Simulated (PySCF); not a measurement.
# FeF₆: ligand-field states

Aim: compute the ligand-field states of FeF₆.

Programs: PySCF 2.14.0, with routines of our own; each step states its level. All values are computed. Atoms count from 0.

### 1 The starting structure

7 atoms, charge 0, states of the metal's open shell are computed; geometry from: model geometry, bond lengths from ionic radii.

### 2 Ligand-field states: state-averaged CASSCF

Job settings and geometry (Å):

```
{"job": {"kind": "lf", "basis": {"metal": "x2c-TZVPall", "ligand": "x2c-SVPall"}, "nevpt": true}, "charge": 0, "metal": "Fe", "open_shell": "d2"}
Fe     0.000000     0.000000     0.000000
F      0.000000     0.000000     1.670000
F      0.000000     0.000000    -1.670000
F      1.670000     0.000000     0.000000
F     -1.670000     0.000000     0.000000
F      0.000000     1.670000     0.000000
F     -0.000000    -1.670000     0.000000
```

With the program's defaults for keys left out, this is: state-averaged CASSCF of the metal d shell, SC-NEVPT2 on the averaged canonical orbitals, state-interaction spin-orbit coupling.

Command:

```sh
$ OMP_NUM_THREADS=1 python lf_run.py task.json out
```

One launch serves the whole session: the jobs run in the order shown.

Log:

```text
basis functions 132, electrons 80, active (2e, 5o)
stage 1: DIIS on the effective Fock matrix, level shift 0.30
cycle   1  E = -1861.6144730109  dE = -1.862e+03  max|g| = 2.236e+00
cycle   2  E = -1864.9082066484  dE = -3.294e+00  max|g| = 7.426e-01
cycle   3  E = -1864.4377868735  dE =  4.704e-01  max|g| = 1.546e+00
cycle   4  E = -1863.9926591944  dE =  4.451e-01  max|g| = 1.353e+00
cycle   5  E = -1862.2738717645  dE =  1.719e+00  max|g| = 1.261e+00
cycle   6  E = -1862.7495576371  dE = -4.757e-01  max|g| = 1.425e+00
cycle   7  E = -1862.4162953763  dE =  3.333e-01  max|g| = 1.215e+00
cycle   8  E = -1863.9936151167  dE = -1.577e+00  max|g| = 1.257e+00
cycle   9  E = -1863.5903486905  dE =  4.033e-01  max|g| = 1.466e+00
cycle  10  E = -1863.9228336229  dE = -3.325e-01  max|g| = 1.354e+00
cycle  11  E = -1863.9149615819  dE =  7.872e-03  max|g| = 1.423e+00
cycle  12  E = -1863.4369323868  dE =  4.780e-01  max|g| = 1.542e+00
cycle  13  E = -1863.9460831875  dE = -5.092e-01  max|g| = 1.307e+00
cycle  14  E = -1863.2730920723  dE =  6.730e-01  max|g| = 1.448e+00
cycle  15  E = -1863.8979055502  dE = -6.248e-01  max|g| = 1.262e+00
stage 2: quasi-Newton rotations from the point of smallest gradient
cycle  17  E = -1865.7417639157  dE = -8.336e-01  max|g| = 8.859e-01
cycle  18  E = -1866.4766886516  dE = -7.349e-01  max|g| = 7.579e-01
cycle  20  E = -1867.0999792710  dE = -6.233e-01  max|g| = 3.791e-01
cycle  22  E = -1867.1599358783  dE = -5.996e-02  max|g| = 9.995e-02
cycle  23  E = -1867.1761709573  dE = -1.624e-02  max|g| = 6.123e-02
cycle  24  E = -1867.1792154860  dE = -3.045e-03  max|g| = 1.142e-02
cycle  25  E = -1867.1793288703  dE = -1.134e-04  max|g| = 3.357e-03
cycle  26  E = -1867.1793429247  dE = -1.405e-05  max|g| = 1.591e-03
cycle  27  E = -1867.1793512546  dE = -8.330e-06  max|g| = 1.147e-03
cycle  28  E = -1867.1793543843  dE = -3.130e-06  max|g| = 4.854e-04
cycle  29  E = -1867.1793547915  dE = -4.073e-07  max|g| = 8.617e-05
cycle  30  E = -1867.1793548084  dE = -1.693e-08  max|g| = 1.407e-05
cycle  31  E = -1867.1793548088  dE = -3.213e-10  max|g| = 2.265e-06
converged average energy = -1867.1793548088

 mult deg   label        CASSCF/cm-1   NEVPT2/cm-1
   3   3   3T1g                0.0           0.0
   1   2   1Eg             13565.7       10511.9
   1   3   1T2g            12162.5       11152.7
   1   1   1A1g            30138.2       24030.6
   3   3   3T2g            31663.8       39936.2
   3   3   3T1g            42663.4       43240.8
   1   3   1T2g            41990.7       46996.3
   1   3   1T1g            47558.3       48413.5
   3   1   3A2g            67842.5       68755.8
   1   2   1Eg             81984.7       71704.7
   1   1   1A1g            97366.2       73260.4

spin-orbit levels / cm-1
      0.00  x2  3T1g 1.00
      5.34  x3  3T1g 1.00
    518.15  x3  3T1g 1.00
    757.89  x1  3T1g 1.00
  10788.81  x2  1Eg 1.00
  11423.66  x3  1T2g 1.00
  24305.04  x1  1A1g 1.00
  39987.19  x1  3T2g 1.00
  40088.89  x3  3T2g 1.00
  40295.79  x2  3T2g 0.99
  40302.79  x3  3T2g 1.00
  43227.37  x1  3T1g 1.00
  43375.29  x3  3T1g 1.00
  43639.88  x3  3T1g 0.99
  43677.34  x2  3T1g 0.99
  47290.17  x3  1T2g 0.99
  48697.97  x3  1T1g 1.00
  69039.59  x3  3A2g 1.00
  71986.36  x2  1Eg 1.00
  73545.15  x1  1A1g 1.00
```

Wall time 5.2 s (1 thread of AMD EPYC 9R45, shared host); peak memory 0.31 GiB.

Warnings kept with the result: an active orbital is not mainly the metal shell.

An active orbital is only 55 % metal, under the run's own bar for a metal shell, so levels, ζ, ground spin and magnetism of this run may not be those of the metal's shell and are not read here.

### 3 Ligand-field states: state-averaged CASSCF (axial bond length × 0.9)

Job settings and geometry (Å):

```
{"job": {"kind": "lf", "basis": {"metal": "x2c-TZVPall", "ligand": "x2c-SVPall"}, "nevpt": true, "reuse": true}, "charge": 0, "metal": "Fe", "open_shell": "d2"}
Fe     0.000000     0.000000     0.000000
F      0.000000     0.000000     1.503000
F      0.000000     0.000000    -1.503000
F      1.670000     0.000000     0.000000
F     -1.670000     0.000000     0.000000
F      0.000000     1.670000     0.000000
F     -0.000000    -1.670000     0.000000
```

Level: state-averaged CASSCF of the metal d shell, SC-NEVPT2 on the averaged canonical orbitals, state-interaction spin-orbit coupling.

Log:

```text
basis functions 132, electrons 80, active (2e, 5o)
start from the orbitals of the previous structure
stage 1: DIIS on the effective Fock matrix, level shift 0.30
cycle   1  E = -1862.3656046898  dE = -1.862e+03  max|g| = 5.329e+00
cycle   2  E = -1864.2042321356  dE = -1.839e+00  max|g| = 1.534e+00
cycle   3  E = -1864.0485756373  dE =  1.557e-01  max|g| = 1.631e+00
cycle   4  E = -1864.8707878743  dE = -8.222e-01  max|g| = 1.733e+00
cycle   5  E = -1865.0411357352  dE = -1.703e-01  max|g| = 1.473e+00
cycle   6  E = -1864.9641891356  dE =  7.695e-02  max|g| = 9.286e-01
cycle   7  E = -1865.1504660311  dE = -1.863e-01  max|g| = 6.600e-01
cycle   8  E = -1865.3020789587  dE = -1.516e-01  max|g| = 2.778e-01
cycle   9  E = -1865.3324989083  dE = -3.042e-02  max|g| = 2.368e-01
cycle  10  E = -1865.3317047305  dE =  7.942e-04  max|g| = 2.431e-01
...
cycle  64  E = -1867.1266461019  dE = -7.422e-07  max|g| = 1.138e-03
cycle  65  E = -1867.1266469566  dE = -8.547e-07  max|g| = 2.964e-04
cycle  66  E = -1867.1266472651  dE = -3.085e-07  max|g| = 1.286e-04
cycle  67  E = -1867.1266473974  dE = -1.323e-07  max|g| = 3.096e-04
cycle  68  E = -1867.1266474393  dE = -4.195e-08  max|g| = 1.827e-04
cycle  69  E = -1867.1266474618  dE = -2.249e-08  max|g| = 5.990e-05
cycle  70  E = -1867.1266474715  dE = -9.725e-09  max|g| = 2.372e-05
cycle  72  E = -1867.1266474730  dE = -1.469e-09  max|g| = 5.078e-05
cycle  73  E = -1867.1266474752  dE = -2.171e-09  max|g| = 2.600e-05
cycle  74  E = -1867.1266474761  dE = -9.372e-10  max|g| = 2.125e-05
cycle  75  E = -1867.1266474770  dE = -8.586e-10  max|g| = 4.165e-06
converged average energy = -1867.1266474770

 mult deg   label        CASSCF/cm-1   NEVPT2/cm-1
   3   2   3Eg                 0.0           0.0
   3   1   3A2g             3277.3        1683.3
   1   1   1A1g            13682.0        8954.6
   1   2   1Eg             11661.7       10573.7
   1   1   1B1g            15791.3       12013.9
   1   1   1B2g            15294.7       12232.1
   1   1   1A1g            31009.0       23632.3
   3   2   3Eg             34108.1       38831.7
   3   1   3A2g            43393.4       40216.0
   3   1   3B2g            39274.0       44875.0
   1   2   1Eg             43683.0       45063.0
   1   1   1A2g            48216.2       45125.8
   3   2   3Eg             51005.3       49916.7
   1   1   1B2g            50425.4       53524.3
   1   2   1Eg             57295.9       56708.4
   1   1   1A1g            87294.3       75824.9
   3   1   3B1g            74637.9       78841.6
   1   1   1B1g            89427.8       84258.9
   1   1   1A1g           107179.6       95404.7

spin-orbit levels / cm-1
      0.00  x1  3Eg 1.00
      3.87  x1  3Eg 1.00
    233.84  x1  3Eg 0.98
    233.85  x1  3Eg 0.98
    443.06  x1  3Eg 0.95 3A2g 0.05
    538.18  x1  3Eg 1.00
   1989.14  x2  3A2g 0.98
   2021.36  x1  3A2g 0.95 3Eg 0.05
   9244.86  x1  1A1g 1.00
  10854.97  x1  1Eg 1.00
  10855.06  x1  1Eg 1.00
  12297.48  x1  1B1g 1.00
  12511.04  x1  1B2g 1.00
  23917.47  x1  1A1g 1.00
  38931.15  x1  3Eg 1.00
  38933.24  x1  3Eg 1.00
  39084.57  x1  3Eg 0.98
  39084.81  x1  3Eg 0.98
  39240.41  x1  3Eg 0.96 3A2g 0.04
  39279.20  x1  3Eg 1.00
  40508.86  x2  3A2g 0.98
  40549.60  x1  3A2g 0.96 3Eg 0.04
  45145.85  x1  3B2g 1.00
  45147.81  x2  3B2g 1.00
  45356.61  x1  1Eg 1.00
  45356.68  x1  1Eg 1.00
  45419.63  x1  1A2g 1.00
  49987.90  x1  3Eg 1.00
  49988.96  x1  3Eg 1.00
  50200.94  x1  3Eg 1.00
```

Run time: 8 s. Hardware: 1 thread of AMD EPYC 9R45, shared host; peak memory 0.31 GiB.

Warnings kept with the result: an active orbital is not mainly the metal shell.

An active orbital is only 55 % metal, under the run's own bar for a metal shell, so levels, ζ, ground spin and magnetism of this run may not be those of the metal's shell and are not read here.

### 4 Ligand-field states: state-averaged CASSCF (axial bond length × 0.95)

The job, as its differences from that of step 3:

```diff
@@ -2,4 +2,4 @@
 Fe     0.000000     0.000000     0.000000
-F      0.000000     0.000000     1.503000
-F      0.000000     0.000000    -1.503000
+F      0.000000     0.000000     1.586500
+F      0.000000     0.000000    -1.586500
 F      1.670000     0.000000     0.000000
```

With the program's defaults for keys left out, this is: state-averaged CASSCF of the metal d shell, SC-NEVPT2 on the averaged canonical orbitals, state-interaction spin-orbit coupling.

Log:

```text
basis functions 132, electrons 80, active (2e, 5o)
start from the orbitals of the previous structure
stage 1: DIIS on the effective Fock matrix, level shift 0.30
cycle   1  E = -1865.2946401348  dE = -1.865e+03  max|g| = 4.960e+00
cycle   2  E = -1866.3694116614  dE = -1.075e+00  max|g| = 4.016e-01
cycle   3  E = -1866.3341353186  dE =  3.528e-02  max|g| = 1.317e+00
cycle   4  E = -1866.5509828544  dE = -2.168e-01  max|g| = 8.231e-01
cycle   5  E = -1866.2473978751  dE =  3.036e-01  max|g| = 1.254e+00
cycle   6  E = -1865.2438719720  dE =  1.004e+00  max|g| = 1.959e+00
cycle   7  E = -1863.5950634579  dE =  1.649e+00  max|g| = 2.780e+00
cycle   8  E = -1862.7489066709  dE =  8.462e-01  max|g| = 2.866e+00
cycle   9  E = -1862.4032883288  dE =  3.456e-01  max|g| = 3.485e+00
cycle  10  E = -1862.2670299582  dE =  1.363e-01  max|g| = 3.716e+00
cycle  11  E = -1862.1966650803  dE =  7.036e-02  max|g| = 3.786e+00
cycle  12  E = -1862.0809641804  dE =  1.157e-01  max|g| = 3.854e+00
cycle  13  E = -1862.0074225709  dE =  7.354e-02  max|g| = 3.319e+00
cycle  14  E = -1863.3575423312  dE = -1.350e+00  max|g| = 3.031e+00
cycle  15  E = -1865.6954952527  dE = -2.338e+00  max|g| = 1.664e+00
stage 2: quasi-Newton rotations from the point of smallest gradient
cycle  17  E = -1866.5041277350  dE = -1.347e-01  max|g| = 2.975e-01
cycle  18  E = -1866.6516494049  dE = -1.475e-01  max|g| = 5.017e-01
cycle  20  E = -1866.9266640457  dE = -2.750e-01  max|g| = 6.556e-01
cycle  21  E = -1867.0962422023  dE = -1.696e-01  max|g| = 2.885e-01
cycle  23  E = -1867.1441500413  dE = -4.791e-02  max|g| = 1.780e-01
cycle  24  E = -1867.1495055434  dE = -5.356e-03  max|g| = 1.979e-01
cycle  25  E = -1867.1604794097  dE = -1.097e-02  max|g| = 9.307e-02
cycle  26  E = -1867.1648823216  dE = -4.403e-03  max|g| = 2.383e-02
cycle  27  E = -1867.1655768075  dE = -6.945e-04  max|g| = 1.698e-02
cycle  28  E = -1867.1658272724  dE = -2.505e-04  max|g| = 8.655e-03
cycle  29  E = -1867.1658792566  dE = -5.198e-05  max|g| = 2.111e-03
cycle  30  E = -1867.1658885186  dE = -9.262e-06  max|g| = 1.130e-03
cycle  31  E = -1867.1658917355  dE = -3.217e-06  max|g| = 5.429e-04
cycle  32  E = -1867.1658925112  dE = -7.757e-07  max|g| = 2.622e-04
cycle  33  E = -1867.1658926429  dE = -1.317e-07  max|g| = 1.199e-04
cycle  34  E = -1867.1658926522  dE = -9.315e-09  max|g| = 4.531e-05
cycle  35  E = -1867.1658926555  dE = -3.304e-09  max|g| = 1.713e-05
cycle  36  E = -1867.1658926560  dE = -4.966e-10  max|g| = 9.891e-06
converged average energy = -1867.1658926560

 mult deg   label        CASSCF/cm-1   NEVPT2/cm-1
   3   2   3Eg                 0.0           0.0
   3   1   3A2g             1170.8         363.4
   1   1   1A1g            13758.9        9915.3
   1   1   1B1g            14104.2       10821.6
   1   2   1Eg             11909.9       10867.2
   1   1   1B2g            13233.2       11220.2
   1   1   1A1g            30216.0       23519.2
   3   2   3Eg             33087.2       39329.4
   3   1   3A2g            43599.5       41693.9
   3   1   3B2g            34851.2       41916.4
   3   2   3Eg             45824.8       45498.0
   1   2   1Eg             43190.8       45987.9
   1   1   1A2g            48454.1       46706.1
   1   1   1B2g            45736.1       49995.0
   1   2   1Eg             51274.7       51533.8
   3   1   3B1g            70609.5       73649.5
   1   1   1A1g            84631.1       76010.2
   1   1   1B1g            85231.7       77994.9
   1   1   1A1g           100733.7       81693.6

spin-orbit levels / cm-1
      0.00  x1  3Eg 1.00
      4.82  x1  3Eg 1.00
    135.72  x2  3Eg 0.79 3A2g 0.21
    209.82  x1  3Eg 0.57 3A2g 0.43
    527.47  x1  3Eg 1.00
    759.18  x2  3A2g 0.79 3Eg 0.21
    923.16  x1  3A2g 0.57 3Eg 0.43
  10197.85  x1  1A1g 1.00
  11102.11  x1  1B1g 1.00
  11143.02  x2  1Eg 1.00
  11495.23  x1  1B2g 1.00
  23798.90  x1  1A1g 1.00
  39449.16  x1  3Eg 1.00
  39454.69  x1  3Eg 1.00
  39586.62  x1  3Eg 0.99
  39586.63  x1  3Eg 0.99
  39726.57  x1  3Eg 0.99
  39741.59  x1  3Eg 1.00
  41967.52  x2  3A2g 0.99
  41989.11  x1  3A2g 0.99
  42183.14  x1  3B2g 0.99
  42184.79  x2  3B2g 0.99
  45590.30  x1  3Eg 0.99
  45605.33  x1  3Eg 1.00
  45730.60  x1  3Eg 0.91 1Eg 0.09
  45730.65  x1  3Eg 0.91 1Eg 0.09
  45937.94  x1  3Eg 0.99
  45972.66  x1  3Eg 1.00
  46327.89  x1  1Eg 0.91 3Eg 0.08
  46327.90  x1  1Eg 0.91 3Eg 0.08
```

Wall time 4.8 s (1 thread of AMD EPYC 9R45, shared host); peak memory 0.31 GiB.

Warnings kept with the result: an active orbital is not mainly the metal shell.

An active orbital is only 55 % metal, under the run's own bar for a metal shell, so levels, ζ, ground spin and magnetism of this run may not be those of the metal's shell and are not read here.

### 5 Ligand-field states: state-averaged CASSCF (axial bond length × 1.05)

The job, as its differences from that of step 4:

```diff
@@ -2,4 +2,4 @@
 Fe     0.000000     0.000000     0.000000
-F      0.000000     0.000000     1.586500
-F      0.000000     0.000000    -1.586500
+F      0.000000     0.000000     1.753500
+F      0.000000     0.000000    -1.753500
 F      1.670000     0.000000     0.000000
```

With the program's defaults for keys left out, this is: state-averaged CASSCF of the metal d shell, SC-NEVPT2 on the averaged canonical orbitals, state-interaction spin-orbit coupling.

Log:

```text
basis functions 132, electrons 80, active (2e, 5o)
start from the orbitals of the previous structure
stage 1: DIIS on the effective Fock matrix, level shift 0.30
cycle   1  E = -1863.9308606634  dE = -1.864e+03  max|g| = 4.580e+00
cycle   2  E = -1865.9970280287  dE = -2.066e+00  max|g| = 1.007e+00
cycle   3  E = -1865.2210064381  dE =  7.760e-01  max|g| = 1.501e+00
cycle   4  E = -1866.0617550633  dE = -8.407e-01  max|g| = 9.239e-01
cycle   5  E = -1864.6459465870  dE =  1.416e+00  max|g| = 2.075e+00
cycle   6  E = -1863.4680436107  dE =  1.178e+00  max|g| = 2.698e+00
cycle   7  E = -1863.0432325587  dE =  4.248e-01  max|g| = 2.868e+00
cycle   8  E = -1861.4750874815  dE =  1.568e+00  max|g| = 3.328e+00
cycle   9  E = -1860.5272721850  dE =  9.478e-01  max|g| = 3.850e+00
cycle  10  E = -1859.5526977124  dE =  9.746e-01  max|g| = 4.019e+00
...
cycle  42  E = -1867.1783172857  dE = -6.074e-06  max|g| = 6.993e-04
cycle  43  E = -1867.1783189894  dE = -1.704e-06  max|g| = 5.619e-04
cycle  44  E = -1867.1783194644  dE = -4.750e-07  max|g| = 4.542e-04
cycle  45  E = -1867.1783198566  dE = -3.922e-07  max|g| = 1.068e-04
cycle  46  E = -1867.1783199048  dE = -4.818e-08  max|g| = 6.105e-05
cycle  47  E = -1867.1783199117  dE = -6.883e-09  max|g| = 7.891e-05
cycle  48  E = -1867.1783199195  dE = -7.853e-09  max|g| = 3.630e-05
cycle  49  E = -1867.1783199226  dE = -3.060e-09  max|g| = 1.212e-05
cycle  50  E = -1867.1783199232  dE = -6.594e-10  max|g| = 1.102e-05
cycle  51  E = -1867.1783199233  dE = -6.344e-11  max|g| = 1.777e-05
cycle  52  E = -1867.1783199235  dE = -2.181e-10  max|g| = 1.548e-06
converged average energy = -1867.1783199235

 mult deg   label        CASSCF/cm-1   NEVPT2/cm-1
   3   1   3A2g                0.0           0.0
   3   2   3Eg               395.5         141.2
   1   1   1B1g            14391.7       10588.7
   1   1   1A1g            13741.9       11230.2
   1   1   1B2g            12392.1       11484.3
   1   2   1Eg             12825.2       11618.0
   1   1   1A1g            31072.9       24936.8
   3   1   3B2g            30054.9       38574.9
   3   2   3Eg             30595.4       40735.5
   3   2   3Eg             41088.4       42345.7
   1   1   1B2g            39461.2       44045.5
   3   1   3A2g            41364.0       45317.1
   1   2   1Eg             40609.9       46922.9
   1   2   1Eg             45901.5       47777.7
   1   1   1A2g            46303.4       50732.6
   1   1   1A1g            96706.4       61878.5
   3   1   3B1g            66796.0       63513.5
   1   1   1B1g            80058.2       64627.4
   1   1   1A1g            81775.0       67988.1

spin-orbit levels / cm-1
      0.00  x1  3A2g 0.74 3Eg 0.26
     25.34  x2  3A2g 0.63 3Eg 0.37
    103.76  x1  3Eg 1.00
    109.16  x1  3Eg 1.00
    560.00  x2  3Eg 0.63 3A2g 0.37
    616.52  x1  3Eg 1.00
    817.90  x1  3Eg 0.74 3A2g 0.26
  10826.19  x1  1B1g 1.00
  11466.43  x1  1A1g 1.00
  11715.87  x1  1B2g 1.00
  11848.47  x2  1Eg 1.00
  25170.45  x1  1A1g 1.00
  38780.48  x1  3B2g 0.99
  38788.51  x2  3B2g 0.99
  40861.21  x1  3Eg 0.99
  40877.62  x1  3Eg 0.98
  40962.76  x2  3Eg 0.99
  41022.97  x1  3Eg 0.99
  41026.80  x1  3Eg 0.99
  42455.74  x1  3Eg 0.98
  42475.48  x1  3Eg 0.99
  42566.88  x1  3Eg 0.99
  42566.97  x1  3Eg 0.99
  42660.30  x1  3Eg 0.96 1B2g 0.03
  42724.17  x1  3Eg 0.99
  44329.93  x1  1B2g 0.97 3Eg 0.03
  45532.36  x2  3A2g 0.98
  45570.38  x1  3A2g 0.99
  47183.63  x1  1Eg 0.98
  47183.66  x1  1Eg 0.98
```

It took 6 s on 1 thread of AMD EPYC 9R45, shared host; peak memory 0.31 GiB.

Warnings kept with the result: an active orbital is not mainly the metal shell.

An active orbital is only 50 % metal, under the run's own bar for a metal shell, so levels, ζ, ground spin and magnetism of this run may not be those of the metal's shell and are not read here.

(Part 1 of 2 ends here.)
